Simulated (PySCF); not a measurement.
# HF/ccECP-cc-pVDZ (core potential) run of CH6OSn (Sn(OMe)H3)

What is the vertical ionisation energy of CH6OSn (Sn(OMe)H3) at HF/ccECP-cc-pVDZ (core potential)? Input form: a Python script.

The calculation is run with PySCF 2.14.0.

## Step 1: The molecule

The species is CH6OSn (9 atoms), meant as a singlet with charge 0. SMILES: `[H][Sn]([H])([H])[O]C`. Geometry: a GFN2-xTB relaxation, a rough one for these elements and not checked as a minimum.

Bond lengths: Sn1–O2 1.962 Å, O2–C3 1.399 Å, C3–H4 1.093 Å, C3–H5 1.090 Å, C3–H6 1.093 Å, Sn1–H7 1.675 Å, Sn1–H8 1.647 Å, Sn1–H9 1.675 Å. Some angles: Sn1–O2–C3 127.1°, O2–Sn1–H7 109.9°, O2–Sn1–H8 97.7°, O2–Sn1–H9 109.7°, O2–C3–H4 112.3°, O2–C3–H5 106.6°, O2–C3–H6 112.1°, H7–Sn1–H8 114.7°, H7–Sn1–H9 109.4°, H8–Sn1–H9 114.7°.

## Step 2: A single-point energy at HF/ccECP-cc-pVDZ (core potential)

File calc.py:

```python
from pyscf import gto

system = gto.M(
    atom='''
Sn    -0.368890     0.586220    -1.346660
O     -0.283060     0.457290     0.609050
C      0.341520    -0.542080     1.363310
H     -0.076510    -1.532100     1.165880
H      0.170730    -0.294040     2.410880
H      1.419060    -0.578360     1.184350
H      1.178950     0.645770    -1.983380
H     -1.206480     2.001750    -1.437580
H     -1.175310    -0.744450    -1.965840
''',
    basis='ccecp-cc-pvdz',
    max_memory=1860,
    charge=0,
    verbose=3,
    ecp='ccecp',
)

mf = system.RHF()
mf.conv_tol = 1e-10
mf.kernel()
if not mf.converged:
    mf = mf.newton().run(mf.mo_coeff, mf.mo_occ)

e_final = mf.e_tot
print('E(%s) = %.9f' % ('HF', e_final))
```

On the command line:

```bash
OMP_NUM_THREADS=1 python calc.py
```

The log of the run:

```text
converged SCF energy = -28.0173183977307
E(HF) = -28.017318398
```

Run time: 4.2 s. Hardware: 1 thread of Arm Neoverse V1, shared host; peak memory 0.14 GiB.

## Step 3: The doublet cation

File calc.py:

```python
from pyscf import gto

molecule = gto.M(
    atom='''
Sn      -0.368890       0.586220      -1.346660
O       -0.283060       0.457290       0.609050
C        0.341520      -0.542080       1.363310
H       -0.076510      -1.532100       1.165880
H        0.170730      -0.294040       2.410880
H        1.419060      -0.578360       1.184350
H        1.178950       0.645770      -1.983380
H       -1.206480       2.001750      -1.437580
H       -1.175310      -0.744450      -1.965840
''',
    max_memory=1860,
    verbose=3,
    ecp='ccecp',
    charge=1,
    spin=1,
    basis='ccecp-cc-pvdz',
)

mf = molecule.UHF()
mf.conv_tol = 1e-10
mf.kernel()
if not mf.converged:
    mf = mf.newton().run(mf.mo_coeff, mf.mo_occ)

e_tot = mf.e_tot
print('E = %.10f Eh' % e_tot)
```

On the command line:

```bash
OMP_NUM_THREADS=1 python calc.py
```

The log of the run:

```text
converged SCF energy = -27.707206694524  <S^2> = 0.76063379  2S+1 = 2.0106057
E = -27.7072066945 Eh
```

Run time: 4.8 s. Hardware: 1 thread of Arm Neoverse V1, shared host; peak memory 0.14 GiB.

## Step 4: Summary of results

Level: HF/ccECP-cc-pVDZ (core potential).

| quantity | value |
| --- | --- |
| singlet CH6OSn: total energy | -28.01732 Eh |
| singlet CH6OSn: dipole moment | 2.02 D |
| singlet CH6OSn: HOMO energy | -11.18 eV |
| singlet CH6OSn: LUMO energy | 2.66 eV |
| singlet CH6OSn: HOMO–LUMO gap | 13.84 eV |
| doublet cation: total energy | -27.70721 Eh |
| doublet cation: HOMO energy (highest over α and β) | -17.64 eV |
| doublet cation: LUMO energy (lowest over α and β) | -5.85 eV |
| doublet cation: ⟨S²⟩ | 0.761 |
| vertical ionisation energy (to the doublet cation) | 8.439 eV |

The vertical ionisation energy comes to 8.44 eV (195 kcal/mol). −ε(HOMO) before ionisation, 11.18 eV, is 2.74 eV above this ionisation energy. Mulliken charges (singlet CH6OSn) run from -0.73 on O2 to +0.92 on Sn1; they depend strongly on the basis.
